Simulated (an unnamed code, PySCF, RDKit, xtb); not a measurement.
# CH2ClF2Si: from the formula to a structure, part 2 of 2

Only the formula CH2ClF2Si is given (odd number of electrons). Aim: find the structure of lowest free energy at 298.15 K, then its properties.

xtb, the unnamed code and PySCF; isolated molecules.

## Step 11: c145 at CCSD(T)/def2-SVP

Contents of input.yaml:

```yaml
crystal:
  periodic: [false, false, false]
  atoms:
    - {symbol: C, position_ang: [0.730033, 0.286588, -0.590913]}
    - {symbol: Cl, position_ang: [-0.400350, 1.109008, -1.587126]}
    - {symbol: F, position_ang: [1.355911, -1.533775, 1.419258]}
    - {symbol: F, position_ang: [-0.417125, 0.269497, 2.014755]}
    - {symbol: Si, position_ang: [0.105344, -0.698372, 0.832034]}
    - {symbol: H, position_ang: [1.776705, 0.429228, -0.882058]}
    - {symbol: H, position_ang: [-1.001397, -1.610293, 0.479529]}
basis:
  gaussian: {orbitals: def2-SVP}
magnetization: {spin_polarized: true, initial_magnetization: 1}
correlation: {method: ccsd_t, frozen_orbitals: {Cl: 5, F: 1, Si: 5, H: 0, C: 1}}
scf: {omitted_lower_state_checks: [cluster_reference]}
```

Started as:

```console
$ dft run input.yaml --threads 2 --pin off --max-ram 4350MiB --events-out events.jsonl --progress --plain --runs-dir runs
```

The program printed (excerpt; [...] marks lines left out):

```text
Warning: RAYON_NUM_THREADS=2 ignored (pool sized by the plan → 2); use --threads N
Functional definition: HF
  name "HF"
[...]
832 factors; integrals over basis functions are off by at most 9.7e-4 eV
[...]
mean field -26830.44879546 eV, -986.0008069016 hartree, gradient 4.2e-6 eV, S^2 0.763140; 0 other end points of the search recorded, 0 dependent functions left out
13 core orbitals not correlated: weight in the atoms' cores, before any rotation towards them, 1.000 or more for the frozen orbitals, at most 0.000 for the correlated occupied ones
reference -26830.44879546 eV, -986.0008069016 hartree; 16, 15 occupied and 59, 60 virtual orbitals, 832 factors
second order -19.19733726 eV of doubles, -0.00000000 eV of singles
cycle   1  -19.65032045 eV  change   -4.5e-1 eV  update   1.0e-1
[...]
cycle  10  -20.20879010 eV  change    2.7e-5 eV  update   2.7e-5
perturbative correction -0.40235242 eV, -0.0147861788 hartree
Total energy: -26851.05993798 eV, -986.7582524187 hartree
Checks for a lower state left out: cluster_reference
```

Wall time 13 s (2 threads of Intel Xeon 6975P-C (Granite Rapids), shared host); peak memory 0.59 GiB.

## Step 12: The ranking

Energies in kcal/mol from c087a; G adds the thermal terms to the CCSD(T)/def2-SVP + MP2/def2-TZVPP - MP2/def2-SVP energy. The columns left of the relaxed level are at the tight-binding geometries.

```csv
label,SMILES,spin,GFN2-xTB,HF/STO-3G,r2SCAN-D4/def2-SVP,"r2SCAN-D4/def2-SVP, relaxed",HF/def2-SVP,MP2/def2-SVP,CCSD(T)/def2-SVP + MP2/def2-TZVPP - MP2/def2-SVP,G,share at equilibrium,T1
c087a,[CH2][Si](F)(F)Cl,doublet,0.0,0.0,0.0,0.0,0.0,0.0,0.0,0.0,100.0 %,0.011
c145,F[SiH](F)[CH]Cl,doublet,11.2,41.6,38.0,37.7,40.9,38.3,36.9,36.1,< 0.1 %,0.015
```

Lowest found: c087a, `[CH2][Si](F)(F)Cl`, a doublet of point group Cs. Bond lengths: C1–Si5 1.818 Å, Cl2–Si5 2.046 Å, F3–Si5 1.608 Å, F4–Si5 1.608 Å, C1–H6 1.095 Å, C1–H7 1.095 Å. Angles: C1–Si5–Cl2 112.4°, C1–Si5–F3 111.0°, C1–Si5–F4 111.0°, Cl2–Si5–F3 107.4°, Cl2–Si5–F4 107.4°, F3–Si5–F4 107.5°, Si5–C1–H6 122.1°, Si5–C1–H7 122.1°, H6–C1–H7 115.7°.

```xyz
7

C    -0.6039   -2.7673    0.4370
Cl    0.3010    0.2227    1.1891
F    -1.7779   -0.5044   -0.7829
F     0.6647   -1.0789   -1.4405
Si   -0.3869   -1.0871   -0.2236
H    -1.5349   -3.0894    0.9153
H     0.2070   -3.5036    0.4338
```

## Step 13: Density, orbitals and dipole (PBE0/def2-TZVPD)

Contents of input.yaml:

```yaml
crystal:
  periodic: [false, false, false]
  atoms:
    - {symbol: C, position_ang: [-0.603866, -2.767346, 0.436961]}
    - {symbol: Cl, position_ang: [0.301045, 0.222688, 1.189073]}
    - {symbol: F, position_ang: [-1.777855, -0.504356, -0.782855]}
    - {symbol: F, position_ang: [0.664703, -1.078888, -1.440523]}
    - {symbol: Si, position_ang: [-0.386946, -1.087117, -0.223604]}
    - {symbol: H, position_ang: [-1.534942, -3.089399, 0.915320]}
    - {symbol: H, position_ang: [0.206960, -3.503553, 0.433824]}
basis:
  gaussian:
    orbitals: def2-TZVPD
magnetization:
  spin_polarized: true
  initial_magnetization: 1
hamiltonian:
  xc: pbe0
output: {forces: true, orbitals: {seedname: orbitals}}
```

Started as:

```console
$ dft run input.yaml --threads 2 --pin off --max-ram 4350MiB --events-out events.jsonl --progress --plain --runs-dir runs
```

The program printed (excerpt; [...] marks lines left out):

```text
Warning: RAYON_NUM_THREADS=2 ignored (pool sized by the plan → 2); use --threads N
Functional definition: PBE0
  name "PBE0"
[...]
1274 factors; their error is unknown
[...]
mean field -26897.12805988 eV, -988.4512246724 hartree, gradient 1.4e-5 eV, S^2 0.754351; 0 other end points of the search recorded, 0 dependent functions left out
[...]
reference -26897.12810909 eV, -988.4512264809 hartree; 29, 28 occupied and 195, 196 virtual orbitals, 1274 factors
Total energy: -26897.12810909 eV, -988.4512264809 hartree
Atom 0 at    -0.603866    -2.767346     0.436961 Å, force    -0.031367    -0.217125     0.071170 eV/Å
Atom 1 at     0.301045     0.222688     1.189073 Å, force    -0.124251    -0.215365    -0.273636 eV/Å
Atom 2 at    -1.777855    -0.504356    -0.782855 Å, force     0.861432    -0.362517     0.336575 eV/Å
Atom 3 at     0.664703    -1.078888    -1.440523 Å, force    -0.656674    -0.005612     0.745272 eV/Å
Atom 4 at    -0.386946    -1.087117    -0.223604 Å, force    -0.093993     0.404215    -0.701195 eV/Å
Atom 5 at    -1.534942    -3.089399     0.915320 Å, force     0.307502     0.130402    -0.167959 eV/Å
Atom 6 at     0.206960    -3.503553     0.433824 Å, force    -0.262650     0.266003    -0.010226 eV/Å
Dipole moment:    -0.033505    -0.427316     0.248256 e Å
```

It took 8.4 s on 2 threads of Intel Xeon 6975P-C (Granite Rapids), shared host; peak memory 0.77 GiB.

## Step 14: Frequencies after a tight-binding relaxation (GFN2-xTB)

Contents of start.xyz:

```xyz
7
c087a
C     -0.603866    -2.767346     0.436961
Cl     0.301045     0.222688     1.189073
F     -1.777855    -0.504356    -0.782855
F      0.664703    -1.078888    -1.440523
Si    -0.386946    -1.087117    -0.223604
H     -1.534942    -3.089399     0.915320
H      0.206960    -3.503553     0.433824
```

Started as:

```console
$ xtb start.xyz --gfn 2 --ohess tight --uhf 1
```

The program printed (excerpt; [...] marks lines left out):

```text
* xtb version 6.7.1
[...]
          :  # basis functions                  34          :
[...]
          :  # electrons                        31          :
[...]
          :  Hamiltonian                  GFN2-xTB          :
[...]
          :  net charge                          0          :
          :  unpaired electrons                  1          :
[...]
   *** convergence criteria satisfied after 15 iterations ***
[...]
   *** GEOMETRY OPTIMIZATION CONVERGED AFTER 8 ITERATIONS ***
[...]
   *** convergence criteria satisfied after 3 iterations ***
[...]
         ::                     SUMMARY                     ::
         :::::::::::::::::::::::::::::::::::::::::::::::::::::
         :: total energy             -18.975548605782 Eh    ::
         :: gradient norm              0.000061061272 Eh/a0 ::
         :: HOMO-LUMO gap              5.881759892762 eV    ::
         ::.................................................::
         :: SCC energy               -19.065330562665 Eh    ::
         :: -> isotropic ES            0.043414540576 Eh    ::
         :: -> anisotropic ES         -0.001434944041 Eh    ::
         :: -> anisotropic XC          0.001249751546 Eh    ::
         :: -> dispersion             -0.004438801763 Eh    ::
         :: repulsion energy           0.089781956883 Eh    ::
         :: add. restraining           0.000000000000 Eh    ::
         :: total charge               0.000000000000 e     ::
         :::::::::::::::::::::::::::::::::::::::::::::::::::::
[...]
        16        1.0000           -0.3881047             -10.5609 (HOMO)
        17                         -0.1719537              -4.6791 (LUMO)
[...]
     #   Z          covCN         q      C6AA      α(0)
     1   6 C        2.734    -0.156    31.994     9.261
     2  17 Cl       0.805    -0.168   104.297    15.623
     3   9 F        0.705    -0.239    11.661     4.032
     4   9 F        0.705    -0.239    11.661     4.032
     5  14 Si       3.097     0.629   152.932    26.661
     6   1 H        0.926     0.086     1.915     2.164
     7   1 H        0.926     0.086     1.915     2.164
[...]
          | TOTAL ENERGY              -18.975548605790 Eh   |
          | TOTAL ENTHALPY            -18.937640504351 Eh   |
          | TOTAL FREE ENERGY         -18.977617335620 Eh   |
          | GRADIENT NORM               0.000061445285 Eh/α |
[...]
```

## Step 15: The cation at the same geometry (PBE0/def2-TZVPD)

Changes to input.yaml since step 13:

```diff
@@ -13,7 +13,4 @@
     orbitals: def2-TZVPD
-magnetization:
-  spin_polarized: true
-  initial_magnetization: 1
+total_charge: 1
 hamiltonian:
   xc: pbe0
-output: {forces: true, orbitals: {seedname: orbitals}}
```

Started as:

```console
$ dft run input.yaml --threads 2 --pin off --max-ram 4350MiB --events-out events.jsonl --progress --plain --runs-dir runs
```

The program printed:

```text
Warning: RAYON_NUM_THREADS=2 ignored (pool sized by the plan → 2); use --threads N
[... 2 set-up lines as earlier in the session ...]
  parameter a = 0.25
  parameter kappa = 0.804
  parameter beta = 0.06672455060314922
  exchange = (1 - a)*pbe_x(kappa = kappa, mu = beta*pi^2/3) + a*exact_x
  correlation = pbe_c(beta = beta)
1274 factors; their error is unknown
mean field evaluation 1: about -26877.9361 eV, gradient 7.8e1 eV
mean field evaluation 2: about -26810.7162 eV, gradient 1.8e2 eV
mean field evaluation 4: about -26886.0682 eV, gradient 1.4e1 eV
mean field evaluation 8: about -26886.5732 eV, gradient 8.6e-2 eV
mean field evaluation 16: about -26886.6106 eV, gradient 1.4e-4 eV
mean field -26886.61062590 eV, -988.0647161026 hartree, gradient 6.3e-5 eV, S^2 0.000000; 0 other end points of the search recorded, 0 dependent functions left out
reference -26886.61067215 eV, -988.0647178024 hartree; 28, 28 occupied and 196, 196 virtual orbitals, 1274 factors
Total energy: -26886.61067215 eV, -988.0647178024 hartree
```

Wall time 2.9 s (2 threads of Intel Xeon 6975P-C (Granite Rapids), shared host).

Difference from the parent: 10.52 eV. Only this spin of the product was run; a higher spin can lie lower.

## Step 16: The anion at the same geometry (PBE0/def2-TZVPD)

Changes to input.yaml since step 15:

```diff
@@ -1 +1,4 @@
+basis:
+  gaussian:
+    orbitals: def2-TZVPD
 crystal:
@@ -10,7 +13,6 @@
     - {symbol: H, position_ang: [0.206960, -3.503553, 0.433824]}
-basis:
-  gaussian:
-    orbitals: def2-TZVPD
-total_charge: 1
+total_charge: -1
 hamiltonian:
   xc: pbe0
+scf:
+  lower_state_search: off
```

Started as:

```console
$ dft run input.yaml --threads 2 --pin off --max-ram 4350MiB --events-out events.jsonl --progress --plain --runs-dir runs
```

The program printed (excerpt; [...] marks lines left out):

```text
Warning: RAYON_NUM_THREADS=2 ignored (pool sized by the plan → 2); use --threads N
[... 2 set-up lines as earlier in the session ...]
[...]
1274 factors; their error is unknown
[...]
mean field -26898.56510034 eV, -988.5040349352 hartree, gradient 4.9e-6 eV, S^2 0.000000; 0 other end points of the search recorded, 0 dependent functions left out
reference -26898.56514457 eV, -988.5040365605 hartree; 29, 29 occupied and 195, 195 virtual orbitals, 1274 factors
Total energy: -26898.56514457 eV, -988.5040365605 hartree
Checks for a lower state left out: stability, starts, cluster_reference, orbital_swaps, neighbouring_geometries, increment
```

Run time: 2 s. Hardware: 2 threads of Intel Xeon 6975P-C (Granite Rapids), shared host.

Parent less the species with the added electron: 1.44 eV.

## Step 17: The quartet at the same geometry (PBE0/def2-TZVPD)

Contents of input.yaml:

```yaml
crystal:
  periodic: [false, false, false]
  atoms:
    - symbol: C
      position_ang: [-0.603866, -2.767346, 0.436961]
    - symbol: Cl
      position_ang: [0.301045, 0.222688, 1.189073]
    - symbol: F
      position_ang: [-1.777855, -0.504356, -0.782855]
    - symbol: F
      position_ang: [0.664703, -1.078888, -1.440523]
    - symbol: Si
      position_ang: [-0.386946, -1.087117, -0.223604]
    - symbol: H
      position_ang: [-1.534942, -3.089399, 0.915320]
    - symbol: H
      position_ang: [0.206960, -3.503553, 0.433824]
basis:
  gaussian: {orbitals: def2-TZVPD}
hamiltonian: {xc: {name: PBE0}}
magnetization: {spin_polarized: true, initial_magnetization: 3}
```

Started as:

```console
$ dft run input.yaml --threads 2 --pin off --max-ram 4350MiB --events-out events.jsonl --progress --plain --runs-dir runs
```

The program printed (excerpt; [...] marks lines left out):

```text
Warning: RAYON_NUM_THREADS=2 ignored (pool sized by the plan → 2); use --threads N
[... 7 set-up lines as earlier in the session ...]
1274 factors; their error is unknown
mean field evaluation 1: about -26878.2383 eV, gradient 4.7e1 eV
mean field evaluation 2: about -26850.9202 eV, gradient 8.8e1 eV
mean field evaluation 4: about -26888.5565 eV, gradient 5.1e0 eV
mean field evaluation 8: about -26888.6855 eV, gradient 2.0e-1 eV
mean field evaluation 16: about -26888.7313 eV, gradient 2.3e-3 eV
mean field evaluation 32: about -26888.7945 eV, gradient 9.4e-3 eV
mean field evaluation 64: about -26888.7847 eV, gradient 7.1e-1 eV
mean field -26888.79448177 eV, -988.1449713256 hartree, gradient 2.3e-6 eV, S^2 3.759118; 6 other end points of the search recorded, 0 dependent functions left out
reference -26888.79452365 eV, -988.1449728647 hartree; 30, 27 occupied and 194, 197 virtual orbitals, 1274 factors
Total energy: -26888.79452365 eV, -988.1449728647 hartree
```

It took 33 s on 2 threads of Intel Xeon 6975P-C (Granite Rapids), shared host; peak memory 1.1 GiB.

It lies 8.33 eV above the doublet.

## Step 18: Stability of the SCF solution (PBE0/def2-SVP)

Contents of job.py:

```python
from pyscf import gto, dft

molecule = gto.M(
    atom='''
C   -0.603866  -2.767346   0.436961
Cl   0.301045   0.222688   1.189073
F   -1.777855  -0.504356  -0.782855
F    0.664703  -1.078888  -1.440523
Si  -0.386946  -1.087117  -0.223604
H   -1.534942  -3.089399   0.915320
H    0.206960  -3.503553   0.433824
''',
    basis='def2-svp',
    max_memory=3100,
    verbose=3,
    spin=1,
)

ks = dft.UKS(molecule)
ks.xc = 'pbe0'
ks = ks.density_fit(auxbasis='def2-universal-jkfit')
ks.max_cycle = 100
ks.grids.level = 3
ks.kernel()
if not ks.converged:
    ks = ks.newton().run(ks.mo_coeff, ks.mo_occ)

e_final = ks.e_tot
print('E(%s) = %.9f' % ('PBE0', e_final))
mo_i, mo_e, stable_i, stable_e = ks.stability(internal=True, external=True, return_status=True)
print('stable: internal', stable_i, 'external', stable_e)
```

Started as:

```console
$ OMP_NUM_THREADS=2 python job.py
```

The program printed:

```text
WARN: HOMO -0.232531623786096 >= LUMO -0.232531623786096

converged SCF energy = -987.880603028093  <S^2> = 0.7537876  2S+1 = 2.003784
E(PBE0) = -987.880603028
<class 'pyscf.df.df_jk.DFUKS'> wavefunction is stable in the internal stability analysis
<class 'pyscf.df.df_jk.DFUKS'> wavefunction is stable in the real -> complex stability analysis
<class 'pyscf.df.df_jk.DFUKS'> wavefunction has an UHF/UKS -> GHF/GKS instability
stable: internal True external False
```

The stability test raises a flag; for an open shell a flag towards a general spinor solution can be the free rotation of the spin.

## Step 19: What came out

The summary covers parts 1 to 2.

| quantity | value |
| --- | --- |
| lowest structure found | [CH2][Si](F)(F)Cl, doublet, Cs |
| next finalist | F[SiH](F)[CH]Cl, doublet, 36.1 kcal/mol higher in G |
| share at equilibrium, among the finalists | 100.0 % |
| funnel | 42 starts, 28 minima at GFN2-xTB, 7 screening runs, 3 relaxed, 2 ranked |
| harmonic wavenumbers, lowest and highest (r2SCAN-D4/def2-SVP) | 41 and 3261 cm⁻¹ |
| rotational constants, same geometry | 0.125, 0.07903, 0.07774 cm⁻¹ |
| dipole moment (PBE0/def2-TZVPD) | 2.38 D |
| HOMO energy (highest over α and β) (PBE0/def2-TZVPD) | -8.11 eV |
| LUMO energy (lowest over α and β) (PBE0/def2-TZVPD) | -3.30 eV |
| vertical ionisation energy (to the singlet cation) | 10.52 eV |
| vertical electron affinity | 1.44 eV |
| vertical quartet less doublet | +8.33 eV |

In words: `[CH2][Si](F)(F)Cl` comes out lowest. Among the finalists first place is clear (36.1 kcal/mol); structures outside the list aren't covered. GFN2-xTB, HF/STO-3G, r2SCAN-D4/def2-SVP, r2SCAN-D4/def2-SVP, relaxed, HF/def2-SVP and MP2/def2-SVP already put its bonding pattern lowest among the structures in one piece. The stability test raises a flag; for an open shell a flag towards a general spinor solution can be the free rotation of the spin. The search is not exhaustive (a finite list of starts, one conformer a finalist), so a lower isomer can't be ruled out. Patterns outside the rules of the enumeration were met only by chance.
